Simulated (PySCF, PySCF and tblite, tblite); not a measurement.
# C5H12S2: a path driven as rotation about a bond, and NMR exchange

How fast is rotation about a bond in C5H12S2 (`CSSCC(C)C`), and when do the exchanging lines merge?

Programs: PySCF 2.14.0 with density-fitted response routines of our own, and tblite 0.8.0. All values are computed, except where a source is named. Atoms count from 0 throughout.

## 1. The starting structure

19 atoms, charge 0, multiplicity 1; geometry from: force field or distance geometry start.

Bonds of the start (Å): C0–H7 1.09, C0–H8 1.10, C0–H9 1.09, C0–S1 1.81, C3–C4 1.54, C3–H10 1.11, C3–H11 1.10, C4–C5 1.52, C4–C6 1.54, C4–H12 1.10, C5–H13 1.10, C5–H14 1.09, C5–H15 1.09, C6–H16 1.09, C6–H17 1.10, C6–H18 1.10, S1–S2 2.04, S2–C3 1.82.

## 2. GFN2-xTB relaxation, start minimum

The job: settings as JSON, then the geometry in Å.

```
{"job": {"xc": "GFN2-xTB", "basis": "xTB", "kind": "relax"}, "charge": 0, "multiplicity": 1}
C      3.520600     0.236600    -0.810400
S      2.659500    -1.222200    -1.457900
S      0.766400    -0.520900    -1.746300
C      0.011000    -0.701200    -0.102000
C     -1.450600    -0.229700    -0.046100
C     -2.089200    -0.633200     1.278200
C     -1.575200     1.290400    -0.241100
H      4.565600    -0.005500    -0.614900
H      3.066900     0.564300     0.132300
H      3.476200     1.050100    -1.536700
H      0.051400    -1.773400     0.167500
H      0.605200    -0.153600     0.637700
H     -2.022700    -0.722800    -0.841100
H     -1.559800    -0.169000     2.123000
H     -2.051700    -1.710100     1.417600
H     -3.138100    -0.326400     1.332800
H     -1.223700     1.609000    -1.220200
H     -2.623100     1.595700    -0.149400
H     -0.998600     1.831000     0.526100
```

On the command line:

```sh
OMP_NUM_THREADS=1 python ens_run.py task.json out
```

The driver reads the study from task.json and runs its stages one after another.

Log:

```text
step      E/eV     max force
  0    -634.89145    1.026
  1    -634.92130    0.424
  2    -634.92992    0.176
  3    -634.93422    0.161
  4    -634.93822    0.189
  5    -634.94143    0.194
  6    -634.94420    0.116
  7    -634.94616    0.113
  8    -634.94791    0.108
  9    -634.94957    0.130
 10    -634.95091    0.104
 11    -634.95182    0.067
 12    -634.95249    0.080
 13    -634.95312    0.068
 14    -634.95372    0.067
 15    -634.95413    0.044
 16    -634.95440    0.046
 17    -634.95463    0.045
 18    -634.95486    0.038
 19    -634.95507    0.039
 20    -634.95528    0.039
 21    -634.95550    0.048
 22    -634.95575    0.041
 23    -634.95595    0.024
 24    -634.95607    0.025
 25    -634.95616    0.025
 26    -634.95627    0.025
 27    -634.95639    0.024
 28    -634.95651    0.022
 29    -634.95661    0.024
 30    -634.95671    0.026
 31    -634.95685    0.029
 32    -634.95704    0.031
 33    -634.95723    0.026
 34    -634.95736    0.025
 35    -634.95744    0.021
 36    -634.95751    0.019
 37    -634.95756    0.017
 38    -634.95762    0.016
 39    -634.95767    0.016
 40    -634.95770    0.016
 41    -634.95774    0.015
 42    -634.95777    0.016
 43    -634.95782    0.021
 44    -634.95787    0.020
 45    -634.95792    0.018
 46    -634.95795    0.015
 47    -634.95799    0.012
 48    -634.95803    0.017
 49    -634.95807    0.016
 50    -634.95809    0.010
 51    -634.95811    0.009
 52    -634.95812    0.009
 53    -634.95814    0.013
 54    -634.95817    0.016
 55    -634.95821    0.015
 56    -634.95825    0.015
 57    -634.95829    0.016
 58    -634.95833    0.016
 59    -634.95837    0.020
 60    -634.95843    0.022
 61    -634.95849    0.016
 62    -634.95854    0.016
 63    -634.95857    0.013
 64    -634.95859    0.015
 65    -634.95861    0.011
 66    -634.95863    0.010
 67    -634.95864    0.008
 68    -634.95866    0.011
 69    -634.95868    0.016
 70    -634.95871    0.017
 71    -634.95876    0.017
 72    -634.95882    0.019
 73    -634.95889    0.019
 74    -634.95895    0.023
 75    -634.95901    0.022
 76    -634.95906    0.017
 77    -634.95909    0.013
 78    -634.95912    0.011
 79    -634.95915    0.013
 80    -634.95918    0.009
 81    -634.95919    0.009
 82    -634.95920    0.009
 83    -634.95922    0.010
 84    -634.95924    0.014
 85    -634.95926    0.013
 86    -634.95927    0.006
 87    -634.95927    0.004
 88    -634.95927    0.004
 89    -634.95927    0.004
 90    -634.95928    0.004
 91    -634.95928    0.004
 92    -634.95928    0.004
 93    -634.95928    0.005
 94    -634.95929    0.008
 95    -634.95929    0.010
 96    -634.95930    0.008
 97    -634.95930    0.009
 98    -634.95931    0.010
 99    -634.95932    0.016
100    -634.95935    0.026
101    -634.95939    0.031
102    -634.95945    0.027
103    -634.95949    0.015
104    -634.95951    0.010
105    -634.95952    0.012
106    -634.95953    0.010
107    -634.95954    0.008
108    -634.95954    0.008
109    -634.95955    0.009
110    -634.95955    0.011
111    -634.95956    0.010
112    -634.95958    0.009
113    -634.95959    0.009
114    -634.95960    0.013
115    -634.95963    0.017
116    -634.95966    0.018
117    -634.95970    0.013
118    -634.95974    0.015
119    -634.95978    0.018
120    -634.95984    0.023
121    -634.95991    0.022
122    -634.95998    0.019
123    -634.96005    0.026
124    -634.96014    0.031
125    -634.96024    0.046
126    -634.96035    0.041
127    -634.96054    0.035
128    -634.96075    0.031
129    -634.96087    0.025
130    -634.96097    0.028
131    -634.96105    0.032
132    -634.96113    0.023
133    -634.96121    0.018
134    -634.96128    0.025
135    -634.96138    0.023
136    -634.96147    0.024
137    -634.96154    0.025
138    -634.96160    0.014
139    -634.96164    0.017
140    -634.96169    0.014
141    -634.96175    0.014
142    -634.96179    0.014
143    -634.96182    0.013
144    -634.96185    0.013
145    -634.96188    0.014
146    -634.96192    0.014
147    -634.96196    0.018
148    -634.96200    0.020
149    -634.96205    0.025
150    -634.96213    0.024
151    -634.96221    0.028
152    -634.96230    0.024
153    -634.96239    0.026
154    -634.96254    0.032
155    -634.96278    0.040
156    -634.96307    0.032
157    -634.96280    0.091
158    -634.96309    0.064
159    -634.96324    0.083
160    -634.96377    0.033
161    -634.96395    0.038
162    -634.96435    0.052
163    -634.96490    0.050
164    -634.96484    0.097
165    -634.96545    0.047
166    -634.96570    0.053
167    -634.96610    0.088
168    -634.96652    0.044
169    -634.96685    0.055
170    -634.96733    0.034
171    -634.96627    0.173
172    -634.96808    0.043
173    -634.96857    0.047
174    -634.96239    0.319
175    -634.96929    0.046
176    -634.96975    0.047
177    -634.96458    0.305
178    -634.97048    0.035
179    -634.97098    0.038
180    -634.96479    0.326
181    -634.97166    0.035
182    -634.97214    0.038
183    -634.96629    0.332
184    -634.97295    0.042
185    -634.97350    0.049
186    -634.96833    0.328
187    -634.97453    0.048
188    -634.97518    0.054
189    -634.97066    0.340
190    -634.97647    0.050
191    -634.97722    0.056
192    -634.97425    0.306
193    -634.97883    0.052
194    -634.97966    0.058
195    -634.97633    0.332
196    -634.98142    0.049
197    -634.98234    0.061
198    -634.98023    0.336
199    -634.98448    0.056
200    -634.98554    0.065
201    -634.98412    0.335
202    -634.98804    0.056
203    -634.98924    0.064
204    -634.98762    0.347
205    -634.99192    0.052
206    -634.99320    0.056
207    -634.99209    0.348
208    -634.99637    0.072
209    -634.99778    0.082
210    -634.99657    0.360
211    -635.00117    0.096
212    -635.00254    0.097
213    -634.99960    0.371
214    -635.00569    0.085
215    -635.00694    0.076
216    -635.00876    0.175
217    -635.01079    0.067
218    -635.01190    0.067
219    -635.01392    0.070
220    -635.01462    0.063
221    -635.01564    0.058
222    -635.01650    0.062
223    -635.01704    0.050
224    -635.01752    0.052
225    -635.01800    0.052
226    -635.01866    0.055
227    -635.01913    0.048
228    -635.01969    0.051
229    -635.02016    0.066
230    -635.02059    0.045
231    -635.02105    0.037
232    -635.02134    0.048
233    -635.02179    0.054
234    -635.02228    0.048
235    -635.02269    0.039
236    -635.02298    0.034
237    -635.02320    0.032
238    -635.02340    0.031
239    -635.02362    0.025
240    -635.02385    0.035
241    -635.02409    0.035
242    -635.02430    0.033
243    -635.02446    0.029
244    -635.02460    0.029
245    -635.02476    0.032
246    -635.02495    0.036
247    -635.02513    0.034
248    -635.02528    0.025
249    -635.02540    0.024
250    -635.02556    0.038
251    -635.02583    0.058
252    -635.02624    0.067
253    -635.02670    0.054
254    -635.02712    0.048
255    -635.02748    0.044
256    -635.02785    0.042
257    -635.02818    0.051
258    -635.02842    0.046
259    -635.02868    0.053
260    -635.02893    0.048
261    -635.02927    0.054
262    -635.02952    0.048
263    -635.02982    0.029
264    -635.03002    0.034
265    -635.03019    0.037
266    -635.03037    0.044
267    -635.03056    0.030
268    -635.03081    0.039
269    -635.03094    0.032
270    -635.03112    0.026
271    -635.03126    0.027
272    -635.03141    0.025
273    -635.03158    0.026
274    -635.03177    0.038
275    -635.03195    0.035
276    -635.03209    0.046
277    -635.03221    0.028
278    -635.03231    0.023
279    -635.03237    0.025
280    -635.03243    0.017
281    -635.03245    0.011
282    -635.03247    0.009
283    -635.03249    0.012
284    -635.03250    0.011
285    -635.03252    0.009
286    -635.03252    0.009
287    -635.03253    0.007
288    -635.03255    0.009
289    -635.03256    0.012
290    -635.03257    0.011
291    -635.03258    0.006
292    -635.03259    0.005
293    -635.03259    0.005
294    -635.03260    0.009
295    -635.03260    0.008
296    -635.03261    0.006
297    -635.03262    0.005
298    -635.03262    0.006
299    -635.03263    0.006
300    -635.03264    0.005
301    -635.03264    0.006
302    -635.03265    0.006
303    -635.03265    0.006
304    -635.03266    0.008
305    -635.03267    0.010
306    -635.03268    0.008
307    -635.03269    0.007
308    -635.03269    0.007
309    -635.03270    0.006
310    -635.03271    0.008
311    -635.03272    0.008
312    -635.03273    0.008
313    -635.03274    0.009
314    -635.03275    0.012
315    -635.03276    0.011
316    -635.03278    0.008
317    -635.03279    0.009
318    -635.03281    0.016
319    -635.03283    0.021
320    -635.03286    0.018
321    -635.03288    0.011
322    -635.03289    0.012
323    -635.03290    0.008
324    -635.03290    0.010
325    -635.03291    0.005
326    -635.03291    0.004
327    -635.03291    0.004
328    -635.03292    0.005
329    -635.03292    0.005
330    -635.03292    0.003
331    -635.03292    0.003
332    -635.03293    0.004
333    -635.03293    0.005
334    -635.03293    0.003
335    -635.03293    0.002
```

The energy fell by 0.141 eV, and the atoms moved 1.33 Å (root mean square).

## 3. Relaxed scan, rotation

The job: settings as JSON, then the geometry in Å.

```
{"job": {"xc": "GFN2-xTB", "basis": "xTB", "coordinate": [["t", [0, 1, 2, 3], 1.0]], "kind": "drive"}, "charge": 0, "multiplicity": 1}
C      3.350323    -0.677890    -1.072283
S      1.776710    -0.180232    -1.852984
S      1.200487     1.386954    -0.704806
C      0.190748     0.579666     0.594706
C     -1.083715    -0.050475     0.048432
C     -1.761171    -0.867022     1.147222
C     -2.026663     1.019067    -0.492655
H      3.749688    -1.482465    -1.679824
H      3.164447    -1.028473    -0.061655
H      4.030144     0.167720    -1.068181
H      0.822272    -0.160570     1.086729
H     -0.032682     1.381376     1.297715
H     -0.807674    -0.724821    -0.771351
H     -2.031214    -0.226184     1.984200
H     -1.101445    -1.651575     1.511902
H     -2.666031    -1.331539     0.763619
H     -1.531652     1.610175    -1.259657
H     -2.909711     0.559462    -0.929208
H     -2.342664     1.686077     0.307222
```

Log:

```text
point  coordinate     E/eV
  0    -75.800     -635.00751
  1    -61.000     -634.95071
  2    -46.300     -634.86290
  3    -31.300     -634.74678
  4    -16.000     -634.64346
  5     -0.500     -634.58846
  6     15.100     -634.59794
  7     30.500     -634.66767
  8     45.700     -634.79423
  9     60.400     -634.89497
 10     75.000     -634.94955
 11     89.800     -634.98281
```

The highest point is number 5, 9.7 kcal/mol above the first.

## 4. Nudged elastic band, leg 1

Changed since step 3:

```diff
@@ -1,2 +1,2 @@
-{"job": {"xc": "GFN2-xTB", "basis": "xTB", "coordinate": [["t", [0, 1, 2, 3], 1.0]], "kind": "drive"}, "charge": 0, "multiplicity": 1}
+{"job": {"xc": "GFN2-xTB", "basis": "xTB", "kind": "neb"}, "charge": 0, "multiplicity": 1}
 C      3.350323    -0.677890    -1.072283
```

Log:

```text
image   E - E0 / eV
  0       0.0000
  1       0.0658
  2       0.4457
  3       0.1299
  4       0.0628
  5       0.0355
  6       0.0156
```

The highest point is number 2, 10.3 kcal/mol above the first.

## 5. Saddle search, leg 1

The job: settings as JSON, then the geometry in Å.

```
{"job": {"xc": "GFN2-xTB", "basis": "xTB", "kind": "saddle"}, "charge": 0, "multiplicity": 1}
C      2.567327    -0.917641    -0.857957
S      2.640660     0.725679    -1.631053
S      1.072407     1.881995    -0.832670
C      0.314257     0.922193     0.521915
C     -0.810923     0.003901     0.051691
C     -1.239929    -0.889229     1.213483
C     -1.988932     0.819782    -0.471357
H      3.426409    -1.437034    -1.273183
H      1.655710    -1.443803    -1.122968
H      2.681211    -0.840111     0.218779
H      1.094690     0.374260     1.046941
H     -0.078427     1.686795     1.193216
H     -0.441709    -0.626514    -0.764490
H     -1.571057    -0.279070     2.051507
H     -0.415696    -1.515860     1.548050
H     -2.061417    -1.533779     0.911741
H     -1.667922     1.475168    -1.277925
H     -2.767133     0.161178    -0.849122
H     -2.409524     1.432090     0.323404
```

Log:

```text
step      E/eV     max force
  0    -634.58720   0.0522
  1    -634.58912   0.0949
  2    -634.58775   0.0393
  3    -634.58895   0.0375
  4    -634.59001   0.0950
  5    -634.58946   0.0163
  6    -634.59027   0.0241
  7    -634.59069   0.0340
  8    -634.59074   0.0187
  9    -634.59079   0.0203
 10    -634.59080   0.0175
 11    -634.59082   0.0000
lowest wavenumbers (cm-1): -120.8 53.4 75.9 173.4 184.7 205.2
```

Point group C1; 1 imaginary mode, 121i cm⁻¹, carried by S1, C0, S2. Steps downhill from it reached both ends.

## 6. Shieldings, start: PBE0/pcSseg-1

The job: settings as JSON, then the geometry in Å.

```
{"job": {"kind": "nmr", "xc": "PBE0", "basis": "pcSseg-1", "pop": false}, "charge": 0, "multiplicity": 1}
C      3.350323    -0.677890    -1.072283
S      1.776710    -0.180232    -1.852984
S      1.200487     1.386954    -0.704806
C      0.190748     0.579666     0.594706
C     -1.083715    -0.050475     0.048432
C     -1.761171    -0.867022     1.147222
C     -2.026663     1.019067    -0.492655
H      3.749688    -1.482465    -1.679824
H      3.164447    -1.028473    -0.061655
H      4.030144     0.167720    -1.068181
H      0.822272    -0.160570     1.086729
H     -0.032682     1.381376     1.297715
H     -0.807674    -0.724821    -0.771351
H     -2.031214    -0.226184     1.984200
H     -1.101445    -1.651575     1.511902
H     -2.666031    -1.331539     0.763619
H     -1.531652     1.610175    -1.259657
H     -2.909711     0.559462    -0.929208
H     -2.342664     1.686077     0.307222
```

Log:

```text
coarse grid: 16120 points
cycle   1  E = -993.4759476854  dE =  5.410e-01  |g| = 3.839e-01  |ddm| = 3.819e+00
cycle   2  E = -993.4738675780  dE =  2.080e-03  |g| = 4.046e-01  |ddm| = 7.068e-01
cycle   3  E = -993.5160747639  dE = -4.221e-02  |g| = 4.607e-02  |ddm| = 3.734e-01
cycle   4  E = -993.5165595106  dE = -4.847e-04  |g| = 2.151e-02  |ddm| = 9.450e-02
cycle   5  E = -993.5166721192  dE = -1.126e-04  |g| = 5.212e-03  |ddm| = 2.873e-02
cycle   6  E = -993.5166783393  dE = -6.220e-06  |g| = 1.425e-03  |ddm| = 5.440e-03
final grid: 144000 points
cycle   7  E = -993.5644713094  dE = -3.742e-05  |g| = 1.019e-02  |ddm| = 2.980e-02
cycle   8  E = -993.5644537622  dE =  1.755e-05  |g| = 1.301e-02  |ddm| = 2.089e-02
cycle   9  E = -993.5644972325  dE = -4.347e-05  |g| = 8.607e-04  |ddm| = 1.296e-02
cycle  10  E = -993.5644974252  dE = -1.927e-07  |g| = 2.230e-04  |ddm| = 1.292e-03
cycle  11  E = -993.5644974364  dE = -1.118e-08  |g| = 5.643e-05  |ddm| = 2.211e-04
cycle  12  E = -993.5644974371  dE = -7.071e-10  |g| = 1.915e-05  |ddm| = 7.525e-05
converged SCF energy = -993.5644974371

GIAO shielding tensors (ppm)
atom      isotropic    diamagn.    paramagn.     s11        s22        s33       span
  0 C      160.057     251.988     -91.931    128.643    163.010    188.519     59.876
  1 S      513.673    1057.580    -543.907    333.390    470.768    736.862    403.472
  2 S      444.055    1056.932    -612.877    295.192    393.508    643.463    348.272
  3 C      136.625     252.112    -115.487    118.864    135.350    155.661     36.798
  4 C      157.309     245.949     -88.640    146.355    159.839    165.732     19.377
  5 C      162.344     246.964     -84.620    145.189    153.809    188.036     42.847
  6 C      165.496     247.464     -81.968    150.297    158.968    187.223     36.926
  7 H       29.992      28.887       1.105     24.702     26.267     39.007     14.305
  8 H       29.276      31.414      -2.138     23.490     28.996     35.341     11.851
  9 H       29.440      29.180       0.260     24.635     27.311     36.374     11.739
 10 H       29.142      33.347      -4.206     22.462     31.285     33.678     11.216
 11 H       30.103      32.974      -2.871     25.161     29.301     35.846     10.686
 12 H       29.697      32.397      -2.700     25.031     29.586     34.474      9.443
 13 H       31.018      30.358       0.660     27.425     28.698     36.932      9.507
 14 H       30.706      30.514       0.192     25.911     28.847     37.361     11.450
 15 H       30.417      29.579       0.838     25.880     27.785     37.586     11.706
 16 H       29.615      30.235      -0.619     23.426     30.931     34.489     11.063
 17 H       30.825      29.725       1.099     26.646     27.844     37.984     11.338
 18 H       31.464      30.551       0.913     28.119     28.585     37.687      9.568
```

It took 43 s on 1 thread of Arm Neoverse N1, shared host; peak memory 0.87 GiB.

Key values: HOMO -6.81 eV, LUMO -0.06 eV; dipole 2.08 D.

## 7. Shieldings, saddle of leg 1: PBE0/pcSseg-1

The job: settings as JSON, then the geometry in Å.

```
{"job": {"kind": "nmr", "xc": "PBE0", "basis": "pcSseg-1", "pop": false}, "charge": 0, "multiplicity": 1}
C      2.591529    -0.903300    -0.790086
S      2.635997     0.690220    -1.662166
S      1.065628     1.858606    -0.888212
C      0.314454     0.914350     0.482378
C     -0.826276     0.006205     0.028664
C     -1.234212    -0.914514     1.177104
C     -2.010060     0.841416    -0.447786
H      3.348039    -1.499407    -1.290923
H      1.621176    -1.377622    -0.895312
H      2.862416    -0.778252     0.254532
H      1.099025     0.362499     0.995926
H     -0.059669     1.687331     1.154234
H     -0.481377    -0.607736    -0.810808
H     -1.564202    -0.328113     2.031935
H     -0.401875    -1.541919     1.490557
H     -2.052143    -1.560298     0.867583
H     -1.694738     1.527229    -1.230883
H     -2.794360     0.200424    -0.842487
H     -2.419354     1.422882     0.375751
```

Log:

```text
coarse grid: 16120 points
cycle   1  E = -993.4569759584  dE =  4.999e-01  |g| = 3.783e-01  |ddm| = 3.816e+00
cycle   2  E = -993.4588300690  dE = -1.854e-03  |g| = 3.830e-01  |ddm| = 7.023e-01
cycle   3  E = -993.4964699997  dE = -3.764e-02  |g| = 4.610e-02  |ddm| = 3.459e-01
cycle   4  E = -993.4969661327  dE = -4.961e-04  |g| = 2.057e-02  |ddm| = 1.003e-01
cycle   5  E = -993.4970712408  dE = -1.051e-04  |g| = 6.064e-03  |ddm| = 3.164e-02
cycle   6  E = -993.4970797351  dE = -8.494e-06  |g| = 1.394e-03  |ddm| = 5.834e-03
final grid: 144000 points
cycle   7  E = -993.5455696513  dE = -5.514e-05  |g| = 1.010e-02  |ddm| = 3.572e-02
cycle   8  E = -993.5455529805  dE =  1.667e-05  |g| = 1.278e-02  |ddm| = 2.035e-02
cycle   9  E = -993.5455947986  dE = -4.182e-05  |g| = 1.104e-03  |ddm| = 1.338e-02
cycle  10  E = -993.5455951313  dE = -3.327e-07  |g| = 2.770e-04  |ddm| = 1.740e-03
cycle  11  E = -993.5455951486  dE = -1.735e-08  |g| = 6.936e-05  |ddm| = 2.634e-04
cycle  12  E = -993.5455951498  dE = -1.137e-09  |g| = 1.917e-05  |ddm| = 8.269e-05
cycle  13  E = -993.5455951499  dE = -8.413e-11  |g| = 4.774e-06  |ddm| = 2.199e-05
converged SCF energy = -993.5455951499

GIAO shielding tensors (ppm)
atom      isotropic    diamagn.    paramagn.     s11        s22        s33       span
  0 C      168.773     251.386     -82.612    157.672    165.041    183.607     25.935
  1 S      518.678    1054.053    -535.374    306.346    510.778    738.911    432.566
  2 S      488.660    1054.857    -566.197    316.166    504.783    645.030    328.864
  3 C      142.473     251.412    -108.938    122.241    136.827    168.352     46.110
  4 C      149.190     246.484     -97.294    131.981    149.917    165.673     33.692
  5 C      163.771     247.743     -83.972    147.909    155.502    187.903     39.994
  6 C      165.211     247.134     -81.923    149.054    159.853    186.727     37.674
  7 H       29.608      27.781       1.827     24.375     26.315     38.134     13.759
  8 H       29.479      32.317      -2.838     23.880     29.201     35.355     11.475
  9 H       29.201      30.625      -1.424     25.012     26.638     35.954     10.941
 10 H       29.035      33.525      -4.490     23.703     30.824     32.577      8.873
 11 H       29.655      32.128      -2.473     23.768     29.687     35.509     11.741
 12 H       30.402      33.168      -2.766     26.681     30.055     34.468      7.787
 13 H       31.147      30.774       0.373     27.683     28.735     37.023      9.340
 14 H       30.691      31.173      -0.483     25.675     29.639     36.758     11.083
 15 H       30.564      30.098       0.466     25.982     27.854     37.856     11.874
 16 H       29.511      29.853      -0.342     23.605     30.601     34.328     10.722
 17 H       30.728      29.622       1.106     26.433     27.733     38.019     11.586
 18 H       31.493      30.504       0.989     28.117     28.696     37.666      9.549
```

Wall time 44 s (1 thread of Arm Neoverse N1, shared host); peak memory 0.83 GiB.

Key values: HOMO -5.61 eV, LUMO -0.56 eV; dipole 3.30 D.

(Continued in part 2 of 2.)
